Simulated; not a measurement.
# Pd (diamond type): how the settings move a single-point run

Aim: see which settings change the result for Pd (diamond type), by how much, and at what cost.

Computed with an electronic-structure code (reference: DFT, PBEsol, all-electron LAPW, scalar-relativistic, unless a step's input says otherwise).

1 further run of the same task is left out (it didn't finish). Runs told in other sessions of the task aren't counted.

## 1. The structure to begin with

The structure is cubic, space group Fd-3m (No. 227). Conventional cell: a = 4.513 Å, b = 4.513 Å, c = 4.513 Å, α = 90.00°, β = 90.00°, γ = 90.00°. Around Pd (site symmetry -43m) lie 4 Pd at 1.95 Å.

Structure file:

```
CELL_PARAMETERS angstrom
0.00000 2.25625 2.25625
2.25625 0.00000 2.25625
2.25625 2.25625 0.00000
ATOMIC_POSITIONS crystal
Pd 0.87500 0.87500 0.87500
Pd 0.12500 0.12500 0.12500
```

## 2. Baseline

Input file input.yaml:

```yaml
crystal:
  lattice:
    - [0.0, 2.2562545313, 2.2562545313]
    - [2.2562545313, 0.0, 2.2562545313]
    - [2.2562545313, 2.2562545313, 0.0]
  atoms:
    - { symbol: Pd, position: [-0.125, -0.125, -0.125] }
    - { symbol: Pd, position: [0.125, 0.125, 0.125] }
kpoints:
  mp_grid: { grid: [12, 12, 12] }
scf:
  occupations: { method: fermi_dirac, width: 0.05 }
hamiltonian:
  xc: pbesol
  pseudopotentials: { kind: all_electron, lapw: { basis_error: 0.001 } }
output:
  forces: true
  stress: true
  eigenvalues: true
  populations: true
```

The run is started by

```
> dft run input.yaml --threads 1 --pin off --max-ram 2048MiB --backend cpu --events-out ev --progress --plain --runs-dir out
```

From the output:

```text
[...]
Basis set: ecut = 549.0908598118183 eV, 645 PW (Γ), exchange–correlation at level 2
[...]
k-points: 72 of 1728
[...]
SCF iter   1: F=—  HF=-274467.045733 eV  |F-HF|=—  |Δ(HF+E_count)|=         —  Δρ=1.06e-1  dr2=2.89e0  ethr=4.02e-3  ⟨swp⟩=2.0  Hψ=20748  notcnv=0
preconditioner: auto → LDOS  [metal: Δε(μ)=0.015 eV  Ē_g=17.728 eV  σ=0.050 eV  W_gap=0.07  n_scr=14 (ndim 8)  ℏωp=34.6 eV  f_vac=0.166  D(μ)=1.94/eV (n_scr^D=14)  β→1.0]
[...]
SCF iter   2: F=—  HF=-274465.798256 eV  |F-HF|=—  |Δ(HF+E_count)|=    1.25e0  Δρ=1.29e-2  dr2=7.36e-3  ethr=1.01e-5  ⟨swp⟩=2.2  Hψ=16469  notcnv=0
[...]
SCF iter   6: F=—  HF=-274465.799883 eV  |F-HF|=—  |Δ(HF+E_count)|=   3.08e-5  Δρ=4.56e-5  dr2=5.43e-7  ethr=3.92e-8  ⟨swp⟩=2.0  Hψ=9054  notcnv=0
SCF iter   7: F=-274465.799883 eV  HF=-274465.799883 eV  |F-HF|=1.42e-8  |Δ(HF+E_count)|=   1.82e-7  Δρ=5.19e-6  dr2=6.82e-9  ethr=7.54e-10  ⟨swp⟩=2.0  Hψ=9054  notcnv=0
[...]
SCF converged after 7 iterations
Free energy (F): -274465.799883 eV
[...]
E sigma→0 (E₀):  -274465.789447 eV
[...]
Fermi energy:    30.968404 eV
[...]
  P = ⅓ Tr σ = 344.0912 GPa (3440.912 kbar)
[...]
```

It took 46 s on 1 thread of Arm Neoverse V1, shared host; peak memory 0.51 GiB.

## 3. Changed: occupations.width 0.15, hubbard.sites [{species: Pd, l: d, u_eff: 8.0}], hubbard.double_counting fll

Edit input.yaml of step 2 so:

```diff
@@ -11,3 +11,3 @@
 scf:
-  occupations: { method: fermi_dirac, width: 0.05 }
+  occupations: { method: fermi_dirac, width: 0.15 }
 hamiltonian:
@@ -15,2 +15,3 @@
   pseudopotentials: { kind: all_electron, lapw: { basis_error: 0.001 } }
+  hubbard: { sites: [{ species: Pd, l: d, u_eff: 8.0 }], double_counting: fll }
 output:
```

The run is started by

```
> dft run input.yaml --threads 1 --pin off --max-ram 2048MiB --backend cpu --events-out ev --progress --plain --runs-dir out
```

What it wrote, cut to the lines that bear on the results:

```text
Pd: projections on atomic orbitals take those of the free atom 1s2 2s2 2p6 3s2 3p6 3d10 4s2 4p6 4d10, of charge +0.00 (hamiltonian.pseudopotentials.projection_atoms)
LAPW: plane waves up to 12.005 Å⁻¹, error target 1.0e-3 eV per atom; small_component_spin mean_spin; Pd in spheres of 0.977 Å, 36 of its electrons in bands, Dirac shells []
[...]
Pseudopotentials: kind: all_electron
Pseudopotential: Pd, LAPW, valence charge 36, Koelling and Harmon's equation, gaussian nucleus
Functional definition: PBEsol
[...]
Crystal: 2 atoms, lattice volume = 22.972 Å³
Basis set: ecut = 549.0908598118183 eV, 645 PW (Γ), exchange–correlation at level 2
Bands: 44, of which v1, the nominal top of the filled ones, is band 36 counted from 1 (35 counted from 0)
Symmetry: 48 space group operations
Space group: Fd-3m (ITA 227), of the structure as read, at distance tolerance 2.8e-5 Å
k-points: 72 of 1728
[...]
SCF iter   1: F=—  HF=-274461.094807 eV  |F-HF|=—  |Δ(HF+E_count)|=         —  Δρ=5.36e-2  dr2=7.14e-1  ethr=9.91e-4  ⟨swp⟩=2.0  Hψ=20708  notcnv=0
[...]
SCF iter   6: F=-274460.987342 eV  HF=-274460.987342 eV  |F-HF|=8.96e-9  |Δ(HF+E_count)|=   4.71e-9  Δρ=9.67e-6  dr2=7.87e-9  ethr=2.71e-10  ⟨swp⟩=3.0  Hψ=9291  notcnv=0
[...]
SCF converged after 6 iterations
Free energy (F): -274460.987342 eV
[...]
E sigma→0 (E₀):  -274460.926451 eV
Entropy (-TS):   -0.121782 eV (-60.891 meV/atom)
Fermi energy:    28.424107 eV
[...]
--- Forces (eV/Å), atoms counted from 1 ---
  atom   1  Pd     0.00000000    -0.00000000     0.00000000
  atom   2  Pd     0.00000000     0.00000000     0.00000000
[...]
--- Stress (GPa, compression-positive) ---
      361.372160       0.000000      -0.000000
        0.000000     361.372160       0.000000
       -0.000000       0.000000     361.372160
  P = ⅓ Tr σ = 361.3722 GPa (3613.722 kbar)
--- Band table (eV; the first three rows and the last of 72) ---
[...]
Occupation matrices written to <dir>
--- Löwdin populations: 2 sites ---
  site symbol       q [e]
     0     Pd     45.5141
     1     Pd     45.5141
  spilling = 0.010562 (of n_electrons = 92.000000)
```

It took 53 s on 1 thread of Arm Neoverse V1, shared host; peak memory 0.58 GiB.

Changing the smearing, Hubbard U and double counting of the Hubbard term moves the energy by +2.43 eV/atom (σ→0 values), and the pressure goes from 344.1 to 361.4 GPa. The U term adds an energy of its own, so the shift says nothing about which run is better. Cost: 6 SCF cycles against 7.

## 4. Changing settings: dr2_threshold 1.0e-06, scf.algorithm direct_min

Edit input.yaml of step 2 so:

```diff
@@ -12,2 +12,4 @@
   occupations: { method: fermi_dirac, width: 0.05 }
+  convergence: { dr2_threshold: 1.0e-06 }
+  algorithm: direct_min
 hamiltonian:
```

The run is started by

```
> dft run input.yaml --threads 1 --pin off --max-ram 2048MiB --backend cpu --events-out ev --progress --plain --runs-dir out
```

What it wrote, cut to the lines that bear on the results:

```text
Warning: scf.convergence.dr2_threshold = 1e-6 eV is looser than this run's default, which is 1e-7 eV or tighter. The error in the forces grows as the threshold's square root, so leave the key out unless less accurate forces are enough
Warning: output.stress: scf.convergence.dr2_threshold = 1e-6 eV is looser than the 1e-7 eV advised for a printed stress on datasets or a basis made for the crystal, by an estimate of what a threshold leaves in their stress. Set scf.convergence.dr2_threshold to 1e-7 eV or tighter
Pd: projections on atomic orbitals take those of the free atom 1s2 2s2 2p6 3s2 3p6 3d10 4s2 4p6 4d10, of charge +0.00 (hamiltonian.pseudopotentials.projection_atoms)
LAPW: plane waves up to 12.005 Å⁻¹, error target 1.0e-3 eV per atom; small_component_spin mean_spin; Pd in spheres of 0.977 Å, 36 of its electrons in bands, Dirac shells []
[...]
[... 3 set-up lines as earlier in the session ...]
[...]
Crystal: 2 atoms, lattice volume = 22.972 Å³
[...]
SCF iter   1: F=—  HF=-274467.045731 eV  |F-HF|=—  |Δ(HF+E_count)|=         —  Δρ=1.06e-1  dr2=2.89e0  ethr=4.02e-3  ⟨swp⟩=2.0  Hψ=20748  notcnv=0
[...]
SCF iter   6: F=-274465.799883 eV  HF=-274465.799883 eV  |F-HF|=9.55e-9  |Δ(HF+E_count)|=   2.10e-6  Δρ=4.22e-6  dr2=3.12e-9  ethr=1.96e-9  ⟨swp⟩=2.4  Hψ=9102  notcnv=0
[...]
SCF converged after 6 iterations
Stability not checked: this state was not tested for a lower state beside it, because a direct minimisation reached the state, and no test of it is asked (direct_minimisation; see scf.lower_state_search)
Free energy (F): -274465.799883 eV
[...]
E sigma→0 (E₀):  -274465.789447 eV
Entropy (-TS):   -0.020872 eV (-10.436 meV/atom)
Fermi energy:    30.968377 eV
[...]
--- Forces (eV/Å), atoms counted from 1 ---
  atom   1  Pd     0.00000000     0.00000000     0.00000000
  atom   2  Pd     0.00000000    -0.00000000     0.00000000
[...]
--- Stress (GPa, compression-positive) ---
      344.090868       0.000000      -0.000000
        0.000000     344.090868      -0.000000
       -0.000000      -0.000000     344.090868
  P = ⅓ Tr σ = 344.0909 GPa (3440.909 kbar)
--- Band table (eV; the first three rows and the last of 72) ---
[...]
--- Löwdin populations: 2 sites ---
  site symbol       q [e]
     0     Pd     45.1696
     1     Pd     45.1696
  spilling = 0.018053 (of n_electrons = 92.000000)
```

Wall time 98 s (1 thread of Arm Neoverse V1, shared host); peak memory 0.84 GiB.

The changed convergence setting and solver doesn't alter the result here (within 0.5 meV/atom). Cost: 6 SCF cycles against 7, 98 s against 46 s.

## 5. All runs together

```csv
run,ending,energy change,pressure (GPa),gap (eV),force (eV/Å),cycles,time
reference,converged,0,344.1,0.00,0.00,7,46 s
"1: occupations.width 0.15, hubbard.sites [{species: Pd, l: d, u_eff: 8.0}], hubbard.double_counting fll",converged,+2.43 eV/atom (σ→0) (Hubbard term changed: no physical gain or loss),361.4,0.00,0.00,6,53 s
"2: dr2_threshold 1.0e-06, scf.algorithm direct_min",converged,0.0 meV/atom,344.1,0.00,0.00,6,98 s
```

Residual by cycle in the longest SCF loop of each run; runs are numbered as in the table. The quantity is the density residual dr2, in eV.

```csv
cycle,reference,run 1,run 2
1,2.89,0.714,2.89
2,0.00736,0.0117,0.0644
3,0.00351,1.9e-5,0.00726
4,5.8e-4,4.4e-7,7.3e-4
5,2.8e-5,2.0e-7,1.4e-6
6,5.4e-7,7.9e-9,3.1e-9
7,6.8e-9,-,-
```

What this shows: «dr2_threshold 1.0e-06, scf.algorithm direct_min» leaves the energy as it was. A changed U is a change of model: its shifts are not errors of convergence. The structure is not at rest: the sound run finds 344 GPa, so these are no properties of the relaxed crystal. 
